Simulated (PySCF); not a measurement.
**Solver options tried on ZnCd**

Aim: find out which solver settings change the answer for ZnCd.

The runs use PySCF 2.14.0; method and basis as typed in the scripts.

3 further runs of the same task are left out: 1 for a known fault of the program, 2 that didn't finish.

## Step 1: Starting geometry

ZnCd: 2 atoms, charge 0, spin multiplicity 1.

Bond lengths: Zn1–Cd2 2.590 Å.

## Step 2: The base run

The input, input.py:

```python
from pyscf import gto, scf, mp

mol = gto.M(
    atom='Zn 0 0 0; Cd 0 0 2.59',
    basis='3-21g',
    charge=0,
    spin=0,
    verbose=4,
)
mf = scf.RHF(mol)
mf.kernel()
mp.MP2(mf).kernel()
mf.dip_moment()
print('orbital energies (hartree):', mf.mo_energy[..., max(0, mol.nelec[1]-3):mol.nelec[0]+3].round(4))
```

On the command line:

```sh
> python input.py
```

The log of this run is left out.

It gives: E(SCF) = -7208.762715 Eh, 9 cycles, E(MP2) − E(SCF) = -0.33865 Eh, μ = 0.24 D (of the SCF density).

No relativity is included for the heavy element. The bond length is a typed value, not an optimised one.

## Step 3: Smearing width 0.001 hartree

Variant 1 changes smearing width: none → 0.001 hartree; step after the SCF: mp2 → none.

input.py: that of step 2 with these lines changed.

```diff
@@ -1,2 +1,2 @@
-from pyscf import gto, scf, mp
+from pyscf import gto, scf
 
@@ -10,4 +10,4 @@
 mf = scf.RHF(mol)
+mf = scf.addons.smearing_(mf, sigma=0.001, method='fermi')
 mf.kernel()
-mp.MP2(mf).kernel()
 mf.dip_moment()
```

On the command line:

```sh
> python input.py
```

Output:

```text
PySCF version 2.14.0

[INPUT] verbose = 4
[INPUT] num. atoms = 2
[INPUT] num. electrons = 78
[INPUT] charge = 0
[INPUT] spin (= nelec alpha-beta = 2S) = 0
[INPUT] symmetry False subgroup None
[INPUT] Mole.unit = angstrom
[INPUT] Symbol           X                Y                Z      unit          X                Y                Z       unit  Magmom
[INPUT]  1 Zn     0.000000000000   0.000000000000   0.000000000000 AA    0.000000000000   0.000000000000   0.000000000000 Bohr   0.0
[INPUT]  2 Cd     0.000000000000   0.000000000000   2.590000000000 AA    0.000000000000   0.000000000000   4.894390662624 Bohr   0.0

nuclear repulsion = 294.214356650502
number of shells = 25
number of NR pGTOs = 135
number of NR cGTOs = 63
basis = 3-21g
ecp = {}

******** <class 'pyscf.scf.smearing.SmearingRHF'> ********
method = SmearingRHF
initial guess = minao
damping factor = 0
level_shift factor = 0
DIIS = <class 'pyscf.scf.diis.CDIIS'>
diis_start_cycle = 1
diis_space = 8
diis_damp = 0
SCF conv_tol = 1e-09
SCF conv_tol_grad = None
SCF max_cycles = 50
direct_scf = True
direct_scf_tol = 1e-13
Set gradient conv threshold to 3.16228e-05
Initial guess from minao.
init E= -7196.67122816578
    sigma = 0.001  Optimized mu = -0.14991144503  entropy = -0
    Total E(T) = -7208.73877094315  Free energy = -7208.73877094315  E0 = -7208.73877094315
cycle= 1 E= -7208.73877094315  delta_E= -12.1  |g|= 0.28  |ddm|= 1.45
    sigma = 0.001  Optimized mu = -0.13993057274  entropy = -0
    Total E(T) = -7208.75689098966  Free energy = -7208.75689098966  E0 = -7208.75689098966
cycle= 2 E= -7208.75689098966  delta_E= -0.0181  |g|= 0.141  |ddm|= 0.913
    sigma = 0.001  Optimized mu = -0.0955352674159  entropy = -0
    Total E(T) = -7208.76247262807  Free energy = -7208.76247262807  E0 = -7208.76247262807
cycle= 3 E= -7208.76247262807  delta_E= -0.00558  |g|= 0.00918  |ddm|= 0.123
    sigma = 0.001  Optimized mu = -0.10413000525  entropy = -0
    Total E(T) = -7208.76267607076  Free energy = -7208.76267607076  E0 = -7208.76267607076
cycle= 4 E= -7208.76267607076  delta_E= -0.000203  |g|= 0.0036  |ddm|= 0.0723
    sigma = 0.001  Optimized mu = -0.108002773922  entropy = -0
    Total E(T) = -7208.76271233211  Free energy = -7208.76271233211  E0 = -7208.76271233211
cycle= 5 E= -7208.76271233211  delta_E= -3.63e-05  |g|= 0.00111  |ddm|= 0.0385
    sigma = 0.001  Optimized mu = -0.107799167273  entropy = -0
    Total E(T) = -7208.76271520817  Free energy = -7208.76271520817  E0 = -7208.76271520817
cycle= 6 E= -7208.76271520817  delta_E= -2.88e-06  |g|= 0.000193  |ddm|= 0.0204
    sigma = 0.001  Optimized mu = -0.107745299612  entropy = -0
    Total E(T) = -7208.76271532495  Free energy = -7208.76271532495  E0 = -7208.76271532495
cycle= 7 E= -7208.76271532495  delta_E= -1.17e-07  |g|= 2.53e-05  |ddm|= 0.00706
    sigma = 0.001  Optimized mu = -0.107745156163  entropy = -0
    Total E(T) = -7208.76271532673  Free energy = -7208.76271532673  E0 = -7208.76271532673
cycle= 8 E= -7208.76271532673  delta_E= -1.78e-09  |g|= 4.9e-06  |ddm|= 0.000571
    sigma = 0.001  Optimized mu = -0.107745075808  entropy = -0
    Total E(T) = -7208.76271532681  Free energy = -7208.76271532681  E0 = -7208.76271532681
cycle= 9 E= -7208.76271532681  delta_E= -8.09e-11  |g|= 8.07e-07  |ddm|= 6.31e-05
    sigma = 0.001  Optimized mu = -0.107744877346  entropy = -0
    Total E(T) = -7208.7627153268  Free energy = -7208.7627153268  E0 = -7208.7627153268
Extra cycle  E= -7208.7627153268  delta_E= 1.18e-11  |g|= 3.38e-07  |ddm|= 8.81e-06
converged SCF energy = -7208.7627153268
Dipole moment(X, Y, Z, Debye):  0.00000, -0.00000, -0.23888
orbital energies (hartree): [-0.6327 -0.3576 -0.2067  0.0191  0.0191  0.0353]
```

It took 1.6 s on 1 thread, shared host.

Outcome: E(SCF) = -7208.762715 Eh (no change), 9 cycles, μ = 0.24 D.

The energy is that at the smeared occupations, without the entropy term.

## Step 4: Point-group symmetry on

Variant 2 changes point-group symmetry: off → on.

input.py: that of step 2 with these lines changed.

```diff
@@ -7,2 +7,3 @@
     spin=0,
+    symmetry=True,
     verbose=4,
```

On the command line:

```sh
> python input.py
```

Output:

```text
[... 7 set-up lines left out, the same as in an earlier log ...]
[INPUT] symmetry True subgroup None
[... 6 set-up lines left out, the same as in an earlier log ...]
point group symmetry = Coov
symmetry origin: [0.         0.         3.01193272]
symmetry axis x: [1. 0. 0.]
symmetry axis y: [0. 1. 0.]
symmetry axis z: [0. 0. 1.]
num. orbitals of irrep A1 = 25
num. orbitals of irrep E1x = 14
num. orbitals of irrep E1y = 14
num. orbitals of irrep E2x = 5
num. orbitals of irrep E2y = 5
[... 6 set-up lines left out, the same as in an earlier log ...]
******** <class 'pyscf.scf.hf_symm.SymAdaptedRHF'> ********
method = SymAdaptedRHF
[... 12 set-up lines left out, the same as in an earlier log ...]
Freeze 0 electrons in irreps []
    78 free electrons in irreps A1 E1x E1y E2x E2y
[... 2 set-up lines left out, the same as in an earlier log ...]
init E= -7196.67122816578
HOMO (A1) = -0.221952959092536  LUMO (E1y) = -0.0278048548325165  gap/eV = 5.28304
cycle= 1 E= -7208.73877094315  delta_E= -12.1  |g|= 0.455  |ddm|= 1.45
HOMO (A1) = -0.195758149277846  LUMO (E1y) = 0.0278995731453948  gap/eV = 6.08604
cycle= 2 E= -7208.75689098967  delta_E= -0.0181  |g|= 0.253  |ddm|= 0.913
HOMO (A1) = -0.204912131377204  LUMO (E1y) = 0.0222018392663665  gap/eV = 6.18009
cycle= 3 E= -7208.76247262807  delta_E= -0.00558  |g|= 0.0137  |ddm|= 0.123
HOMO (A1) = -0.206666378487894  LUMO (E1y) = 0.0199915281859093  gap/eV = 6.16768
cycle= 4 E= -7208.76267607078  delta_E= -0.000203  |g|= 0.00583  |ddm|= 0.0723
HOMO (A1) = -0.206889819872935  LUMO (E1y) = 0.0191810241059098  gap/eV = 6.15170
cycle= 5 E= -7208.76271233212  delta_E= -3.63e-05  |g|= 0.00166  |ddm|= 0.0385
HOMO (A1) = -0.206750469499926  LUMO (E1y) = 0.0190532679438  gap/eV = 6.14443
cycle= 6 E= -7208.76271520817  delta_E= -2.88e-06  |g|= 0.000311  |ddm|= 0.0204
HOMO (A1) = -0.206659783782475  LUMO (E1y) = 0.0190919786373671  gap/eV = 6.14302
cycle= 7 E= -7208.76271532496  delta_E= -1.17e-07  |g|= 4.09e-05  |ddm|= 0.00706
HOMO (A1) = -0.206657840420682  LUMO (E1y) = 0.0190938358103026  gap/eV = 6.14302
cycle= 8 E= -7208.76271532674  delta_E= -1.78e-09  |g|= 8.2e-06  |ddm|= 0.000571
HOMO (A1) = -0.206657985829874  LUMO (E1y) = 0.0190937130795552  gap/eV = 6.14302
cycle= 9 E= -7208.76271532682  delta_E= -8.19e-11  |g|= 1.37e-06  |ddm|= 6.31e-05
HOMO (A1) = -0.206657984279956  LUMO (E1y) = 0.0190938492723216  gap/eV = 6.14302
Extra cycle  E= -7208.7627153268  delta_E= 2.18e-11  |g|= 5.74e-07  |ddm|= 8.81e-06
converged SCF energy = -7208.7627153268

******** <class 'pyscf.mp.mp2.RMP2'> ********
nocc = 39, nmo = 63
E(RMP2) = -7209.10136775667  E_corr = -0.338652429870904
E(SCS-RMP2) = -7209.07669883435  E_corr = -0.313983507552747
E_corr(same-spin) = -0.106614701875774
E_corr(oppo-spin) = -0.23203772799513
Dipole moment(X, Y, Z, Debye):  0.00000,  0.00000, -0.23888
orbital energies (hartree): [-0.6327 -0.3576 -0.2067  0.0191  0.0191  0.0353]
```

It took 1.9 s on 1 thread, shared host.

Result: E(SCF) = -7208.762715 Eh (no change), 9 cycles, E(MP2) − E(SCF) = -0.33865 Eh, μ = 0.24 D (of the SCF density).

## Step 5: Initial guess 1e

Variant 3 changes initial guess: minao → 1e.

input.py: that of step 2 with these lines changed.

```diff
@@ -10,2 +10,3 @@
 mf = scf.RHF(mol)
+mf.init_guess = '1e'
 mf.kernel()
```

On the command line:

```sh
> python input.py
```

Output:

```text
[... 20 set-up lines left out, the same as in an earlier log ...]
******** <class 'pyscf.scf.hf.RHF'> ********
method = RHF
initial guess = 1e
[... 12 set-up lines left out, the same as in an earlier log ...]
Initial guess from hcore.
[... 1 set-up line left out, the same as in an earlier log ...]
WARN: HOMO -30.74131652877 == LUMO -30.7413165287699
[... 1 set-up line left out, the same as in an earlier log ...]
init E= -7162.06654350084
  HOMO = 0.239261787295738  LUMO = 0.263811133864404  gap/eV = 0.66802
cycle= 1 E= -7055.36206508232  delta_E=  107  |g|= 12.7  |ddm|=  143

WARN: HOMO -3.50065806967488 == LUMO -3.50059473616645

cycle= 2 E= -7043.18396664183  delta_E= 12.2  |g|= 5.47  |ddm|=  134
  HOMO = -0.415358053288184  LUMO = -0.412948496825945  gap/eV = 0.06557
cycle= 3 E= -6980.80006880163  delta_E= 62.4  |g|= 6.66  |ddm|= 26.7
  HOMO = -0.723197874275693  LUMO = -0.604329849237459  gap/eV = 3.23456
cycle= 4 E= -7203.96600824469  delta_E= -223  |g|=  5.9  |ddm|= 19.4
  HOMO = -0.525349780621255  LUMO = -0.367290598443085  gap/eV = 4.30101
cycle= 5 E= -7206.53796445818  delta_E= -2.57  |g|= 3.46  |ddm|= 1.88
  HOMO = -0.254843884088007  LUMO = -0.0444986598468341  gap/eV = 5.72379
cycle= 6 E= -7208.24861866939  delta_E= -1.71  |g|=  1.4  |ddm|= 3.45
  HOMO = -0.15160824880842  LUMO = 0.012755246587508  gap/eV = 4.47256
cycle= 7 E= -7208.74596426839  delta_E= -0.497  |g|= 0.269  |ddm|= 3.06
  HOMO = -0.20929244424652  LUMO = 0.0183009042516636  gap/eV = 6.19313
cycle= 8 E= -7208.76161919749  delta_E= -0.0157  |g|= 0.0405  |ddm|= 0.492
  HOMO = -0.206578858771767  LUMO = 0.018681946819562  gap/eV = 6.12966
cycle= 9 E= -7208.76262203395  delta_E= -0.001  |g|= 0.0176  |ddm|= 0.169
  HOMO = -0.205588531593202  LUMO = 0.0194215369240304  gap/eV = 6.12284
cycle= 10 E= -7208.76270344628  delta_E= -8.14e-05  |g|= 0.00457  |ddm|= 0.0355
  HOMO = -0.20668930951472  LUMO = 0.0190832953958242  gap/eV = 6.14359
cycle= 11 E= -7208.76271509526  delta_E= -1.16e-05  |g|= 0.000466  |ddm|= 0.0207
  HOMO = -0.206657199939112  LUMO = 0.0190749115899265  gap/eV = 6.14248
cycle= 12 E= -7208.76271530814  delta_E= -2.13e-07  |g|= 0.000122  |ddm|= 0.00243
  HOMO = -0.206656969073649  LUMO = 0.0190930263930714  gap/eV = 6.14297
cycle= 13 E= -7208.76271532628  delta_E= -1.81e-08  |g|= 2.02e-05  |ddm|= 0.000907
  HOMO = -0.206658096411378  LUMO = 0.0190938464516256  gap/eV = 6.14302
cycle= 14 E= -7208.7627153268  delta_E= -5.22e-10  |g|= 2.94e-06  |ddm|= 0.00016
  HOMO = -0.206658020650291  LUMO = 0.0190938714878908  gap/eV = 6.14302
Extra cycle  E= -7208.76271532679  delta_E= 8.19e-12  |g|= 1.16e-06  |ddm|= 1.09e-05
converged SCF energy = -7208.76271532679

******** <class 'pyscf.mp.mp2.RMP2'> ********
nocc = 39, nmo = 63
E(RMP2) = -7209.10136773146  E_corr = -0.33865240467061
E(SCS-RMP2) = -7209.07669881383  E_corr = -0.313983487037081
E_corr(same-spin) = -0.106614690654982
E_corr(oppo-spin) = -0.232037714015628
Dipole moment(X, Y, Z, Debye): -0.00000,  0.00000, -0.23885
orbital energies (hartree): [-0.6327 -0.3576 -0.2067  0.0191  0.0191  0.0353]
```

Wall time 2 s (1 thread, shared host).

Outcome: E(SCF) = -7208.762715 Eh (no change), 14 cycles, E(MP2) − E(SCF) = -0.33865 Eh, μ = 0.24 D (of the SCF density).

## Step 6: Second-order solver on

Variant 4 changes second-order solver: off → on.

input.py: that of step 2 with these lines changed.

```diff
@@ -10,2 +10,3 @@
 mf = scf.RHF(mol)
+mf = mf.newton()
 mf.kernel()
```

On the command line:

```sh
> python input.py
```

Output:

```text
[... 20 set-up lines left out, the same as in an earlier log ...]
******** <class 'pyscf.soscf.newton_ah.SecondOrderRHF'> ********
method = SecondOrderRHF
[... 12 set-up lines left out, the same as in an earlier log ...]
******** <class 'pyscf.scf.hf.RHF'> Newton solver flags ********
SCF tol = 1e-09
conv_tol_grad = None
max. SCF cycles = 50
[... 2 set-up lines left out, the same as in an earlier log ...]
max_cycle_inner = 12
max_stepsize = 0.05
ah_start_tol = 1e+09
ah_level_shift = 0
ah_conv_tol = 1e-12
ah_lindep = 1e-14
ah_start_cycle = 1
ah_max_cycle = 40
ah_grad_trust_region = 2.5
kf_interval = 4
kf_trust_region = 5
canonicalization = True
Set conv_tol_grad to 3.16228e-05
[... 1 set-up line left out, the same as in an earlier log ...]
  HOMO = -0.221952959092551  LUMO = -0.0278048548325218  gap/eV = 5.28304
Initial guess E= -7208.73877094315  |g|= 0.454706
macro= 0  E= -7208.76271325032  delta_E= -0.0239423  |g|= 0.0541481  3 KF 9 JK
macro= 1  E= -7208.7627153268  delta_E= -2.07648e-06  |g|= 9.98766e-05  2 KF 7 JK
macro= 2  E= -7208.7627153268  delta_E= 5.45697e-12  |g|= 8.4309e-06  1 KF 2 JK
Canonicalize SCF orbitals
macro X = 3  E=-7208.7627153268  |g|= 8.4309e-06  total 7 KF 22 JK
converged SCF energy = -7208.7627153268

******** <class 'pyscf.mp.mp2.RMP2'> ********
nocc = 39, nmo = 63
E(RMP2) = -7209.10136773327  E_corr = -0.338652406470529
E(SCS-RMP2) = -7209.07669882149  E_corr = -0.31398349469471
E_corr(same-spin) = -0.106614684311451
E_corr(oppo-spin) = -0.232037722159078
Dipole moment(X, Y, Z, Debye):  0.00000, -0.00000, -0.23888
orbital energies (hartree): [-0.6327 -0.3576 -0.2067  0.0191  0.0191  0.0353]
```

Run time: 1.9 s. Hardware: 1 thread, shared host.

Outcome: E(SCF) = -7208.762715 Eh (no change), 3 macro-iterations, E(MP2) − E(SCF) = -0.33865 Eh, μ = 0.24 D (of the SCF density).

## Step 7: Damping 0.5

Variant 5 changes damping: none → 0.5.

input.py: that of step 2 with these lines changed.

```diff
@@ -10,2 +10,4 @@
 mf = scf.RHF(mol)
+mf.damp = 0.5
+mf.diis_start_cycle = 8
 mf.kernel()
```

On the command line:

```sh
> python input.py
```

Output:

```text
[... 23 set-up lines left out, the same as in an earlier log ...]
damping factor = 0.5
[... 2 set-up lines left out, the same as in an earlier log ...]
diis_start_cycle = 8
[... 9 set-up lines left out, the same as in an earlier log ...]
init E= -7196.67122816578
  HOMO = -0.221952959092551  LUMO = -0.0278048548325218  gap/eV = 5.28304
cycle= 1 E= -7208.73877094315  delta_E= -12.1  |g|= 0.455  |ddm|= 1.45
  HOMO = -0.208465336359382  LUMO = 0.000587009525474804  gap/eV = 5.68860
cycle= 2 E= -7208.75923289101  delta_E= -0.0205  |g|= 0.115  |ddm|= 0.454
  HOMO = -0.205558724880741  LUMO = 0.012114906957795  gap/eV = 5.92320
cycle= 3 E= -7208.76159175348  delta_E= -0.00236  |g|= 0.0386  |ddm|= 0.211
  HOMO = -0.205342095104348  LUMO = 0.0168777192643902  gap/eV = 6.04691
cycle= 4 E= -7208.76222291531  delta_E= -0.000631  |g|= 0.0201  |ddm|= 0.111
  HOMO = -0.205683620404296  LUMO = 0.0187738261808811  gap/eV = 6.10780
cycle= 5 E= -7208.76248285717  delta_E= -0.00026  |g|= 0.0127  |ddm|= 0.0635
  HOMO = -0.206041352626469  LUMO = 0.0194436734826669  gap/eV = 6.13576
cycle= 6 E= -7208.76260238546  delta_E= -0.00012  |g|= 0.00849  |ddm|= 0.0384
  HOMO = -0.206305050436661  LUMO = 0.0196053314921824  gap/eV = 6.14733
cycle= 7 E= -7208.76265945639  delta_E= -5.71e-05  |g|= 0.0058  |ddm|= 0.0244
  HOMO = -0.206651774998122  LUMO = 0.0195426392741472  gap/eV = 6.15506
cycle= 8 E= -7208.76270542271  delta_E= -4.6e-05  |g|= 0.00232  |ddm|= 0.0327
  HOMO = -0.206715188693403  LUMO = 0.0192484373142637  gap/eV = 6.14878
cycle= 9 E= -7208.7627134178  delta_E= -8e-06  |g|= 0.000997  |ddm|= 0.0156
  HOMO = -0.20668527106616  LUMO = 0.0190818063297216  gap/eV = 6.14344
cycle= 10 E= -7208.76271531501  delta_E= -1.9e-06  |g|= 9.37e-05  |ddm|= 0.0141
  HOMO = -0.20666304626116  LUMO = 0.019089910159241  gap/eV = 6.14305
cycle= 11 E= -7208.76271532629  delta_E= -1.13e-08  |g|= 3.52e-05  |ddm|= 0.00206
  HOMO = -0.206657591708255  LUMO = 0.0190937585365122  gap/eV = 6.14301
cycle= 12 E= -7208.76271532675  delta_E= -4.59e-10  |g|= 6.15e-06  |ddm|= 0.000323
  HOMO = -0.206658003604717  LUMO = 0.019093779201946  gap/eV = 6.14302
Extra cycle  E= -7208.76271532681  delta_E= -5.46e-11  |g|= 2.58e-06  |ddm|= 2.7e-05
converged SCF energy = -7208.76271532681

******** <class 'pyscf.mp.mp2.RMP2'> ********
nocc = 39, nmo = 63
E(RMP2) = -7209.10136770819  E_corr = -0.338652381378431
E(SCS-RMP2) = -7209.07669879262  E_corr = -0.313983465816932
E_corr(same-spin) = -0.106614682889059
E_corr(oppo-spin) = -0.232037698489372
Dipole moment(X, Y, Z, Debye):  0.00000, -0.00000, -0.23892
orbital energies (hartree): [-0.6327 -0.3576 -0.2067  0.0191  0.0191  0.0353]
```

It took 1.9 s on 1 thread, shared host.

This run: E(SCF) = -7208.762715 Eh (no change), 12 cycles, E(MP2) − E(SCF) = -0.33865 Eh, μ = 0.24 D (of the SCF density).

The script also starts DIIS later, which adds to the count of cycles.

## Step 8: DIIS space off

Variant 6 changes DIIS space: default → off.

input.py: that of step 2 with these lines changed.

```diff
@@ -10,2 +10,3 @@
 mf = scf.RHF(mol)
+mf.diis = False
 mf.kernel()
```

On the command line:

```sh
> python input.py
```

Output:

```text
[... 25 set-up lines left out, the same as in an earlier log ...]
DIIS disabled
[... 7 set-up lines left out, the same as in an earlier log ...]
init E= -7196.67122816578
  HOMO = -0.221952959092551  LUMO = -0.0278048548325218  gap/eV = 5.28304
cycle= 1 E= -7208.73877094315  delta_E= -12.1  |g|= 0.455  |ddm|= 1.45
  HOMO = -0.19575814927788  LUMO = 0.027899573145378  gap/eV = 6.08604
cycle= 2 E= -7208.75689098966  delta_E= -0.0181  |g|= 0.253  |ddm|= 0.913
  HOMO = -0.209929997662878  LUMO = 0.0189569915531455  gap/eV = 6.22833
cycle= 3 E= -7208.76110956591  delta_E= -0.00422  |g|= 0.136  |ddm|= 0.187
  HOMO = -0.204866264535752  LUMO = 0.0206334296129986  gap/eV = 6.13616
cycle= 4 E= -7208.76224797507  delta_E= -0.00114  |g|= 0.0766  |ddm|= 0.129
  HOMO = -0.207710184244115  LUMO = 0.0188041371486613  gap/eV = 6.16377
cycle= 5 E= -7208.76257490919  delta_E= -0.000327  |g|= 0.0428  |ddm|= 0.0699
  HOMO = -0.206222253714588  LUMO = 0.0194300953539288  gap/eV = 6.14031
cycle= 6 E= -7208.76267197073  delta_E= -9.71e-05  |g|= 0.0243  |ddm|= 0.0311
  HOMO = -0.206949326124925  LUMO = 0.0189889808411651  gap/eV = 6.14809
cycle= 7 E= -7208.76270167892  delta_E= -2.97e-05  |g|= 0.0138  |ddm|= 0.0208
  HOMO = -0.206536819664367  LUMO = 0.0191776309887923  gap/eV = 6.14200
cycle= 8 E= -7208.7627109623  delta_E= -9.28e-06  |g|= 0.00786  |ddm|= 0.00912
  HOMO = -0.206738267541938  LUMO = 0.0190610381801418  gap/eV = 6.14431
cycle= 9 E= -7208.76271391536  delta_E= -2.95e-06  |g|= 0.00449  |ddm|= 0.00613
  HOMO = -0.206622550004598  LUMO = 0.0191163420844208  gap/eV = 6.14267
cycle= 10 E= -7208.7627148664  delta_E= -9.51e-07  |g|= 0.00258  |ddm|= 0.00289
  HOMO = -0.206680664538056  LUMO = 0.0190838263645508  gap/eV = 6.14336
cycle= 11 E= -7208.76271517571  delta_E= -3.09e-07  |g|= 0.00148  |ddm|= 0.00187
  HOMO = -0.206647336345556  LUMO = 0.0191002038942298  gap/eV = 6.14290
cycle= 12 E= -7208.762715277  delta_E= -1.01e-07  |g|= 0.000851  |ddm|= 0.00095
  HOMO = -0.206664599994578  LUMO = 0.0190907742078688  gap/eV = 6.14312
cycle= 13 E= -7208.76271531032  delta_E= -3.33e-08  |g|= 0.00049  |ddm|= 0.000591
  HOMO = -0.206654726680561  LUMO = 0.0190957170480658  gap/eV = 6.14298
cycle= 14 E= -7208.76271532134  delta_E= -1.1e-08  |g|= 0.000282  |ddm|= 0.000316
  HOMO = -0.206659981570213  LUMO = 0.0190928948591236  gap/eV = 6.14305
cycle= 15 E= -7208.76271532499  delta_E= -3.65e-09  |g|= 0.000163  |ddm|= 0.000191
  HOMO = -0.20665698011318  LUMO = 0.0190944163852307  gap/eV = 6.14301
cycle= 16 E= -7208.7627153262  delta_E= -1.21e-09  |g|= 9.38e-05  |ddm|= 0.000105
  HOMO = -0.206658612798606  LUMO = 0.0190935497238229  gap/eV = 6.14303
cycle= 17 E= -7208.7627153266  delta_E= -3.98e-10  |g|= 5.41e-05  |ddm|= 6.26e-05
  HOMO = -0.206657680114392  LUMO = 0.0190940264737144  gap/eV = 6.14302
cycle= 18 E= -7208.76271532672  delta_E= -1.27e-10  |g|= 3.12e-05  |ddm|= 3.51e-05
  HOMO = -0.206658196005963  LUMO = 0.0190937547912798  gap/eV = 6.14302
Extra cycle  E= -7208.76271532678  delta_E= -5.46e-11  |g|= 1.8e-05  |ddm|= 2.06e-05
converged SCF energy = -7208.76271532678

******** <class 'pyscf.mp.mp2.RMP2'> ********
nocc = 39, nmo = 63
E(RMP2) = -7209.10136758012  E_corr = -0.338652253345891
E(SCS-RMP2) = -7209.07669867729  E_corr = -0.313983350514491
E_corr(same-spin) = -0.106614638654514
E_corr(oppo-spin) = -0.232037614691377
Dipole moment(X, Y, Z, Debye):  0.00000, -0.00000, -0.23885
orbital energies (hartree): [-0.6327 -0.3576 -0.2067  0.0191  0.0191  0.0353]
```

It took 2 s on 1 thread, shared host.

Result: E(SCF) = -7208.762715 Eh (no change), 18 cycles, E(MP2) − E(SCF) = -0.33865 Eh, μ = 0.24 D (of the SCF density).

## Step 9: All runs together

| run | E(SCF) (hartree) | from base (eV) | cycles | gap (eV) | SCF dipole (D) | after the SCF |
| --- | --- | --- | --- | --- | --- | --- |
| base | -7208.762715 | 0 | 9 | 6.14 | 0.24 | MP2 correlation -9.215 eV |
| smearing width 0.001 hartree | -7208.762715 | 0.0000 | 9 | n/a | 0.24 | n/a |
| point-group symmetry on | -7208.762715 | 0.0000 | 9 | 6.14 | 0.24 | MP2 correlation -9.215 eV |
| initial guess 1e | -7208.762715 | 0.0000 | 14 | 6.14 | 0.24 | MP2 correlation -9.215 eV |
| second-order solver on | -7208.762715 | 0.0000 | 3 macro | 6.14 | 0.24 | MP2 correlation -9.215 eV |
| damping 0.5 | -7208.762715 | 0.0000 | 12 | 6.14 | 0.24 | MP2 correlation -9.215 eV |
| DIIS space off | -7208.762715 | 0.0000 | 18 | 6.14 | 0.24 | MP2 correlation -9.215 eV |

Wall time on 1 thread, shared host, start-up included: base 2 s; smearing width 0.001 hartree 1.6 s; point-group symmetry on 1.9 s; initial guess 1e 2 s; second-order solver on 1.9 s; damping 0.5 1.9 s; DIIS space off 2 s.

Distance from each run's final energy (log10 hartree) by cycle:

| run | cycle 1 | cycle 2 | cycle 3 | cycle 5 | cycle 8 | cycle 12 |
| --- | --- | --- | --- | --- | --- | --- |
| base | -1.6 | -2.2 | -3.6 | -5.5 | -10.2 | done |
| smearing width 0.001 hartree | -1.6 | -2.2 | -3.6 | -5.5 | -10.2 | done |
| point-group symmetry on | -1.6 | -2.2 | -3.6 | -5.5 | -10.2 | done |
| initial guess 1e | 2.2 | 2.2 | 2.4 | 0.3 | -3.0 | -7.7 |
| second-order solver on | -5.7 | < -11 | < -11 | done | done | done |
| damping 0.5 | -1.6 | -2.5 | -2.9 | -3.6 | -5.0 | -10.2 |
| DIIS space off | -1.6 | -2.2 | -2.8 | -3.9 | -5.4 | -7.3 |

In words: The SCF energy stays the same, to the digits that matter, with smearing width 0.001 hartree or point-group symmetry on or initial guess 1e or second-order solver on or damping 0.5 or DIIS space off. The base needs 9 cycles and the run with DIIS space off needs 18.
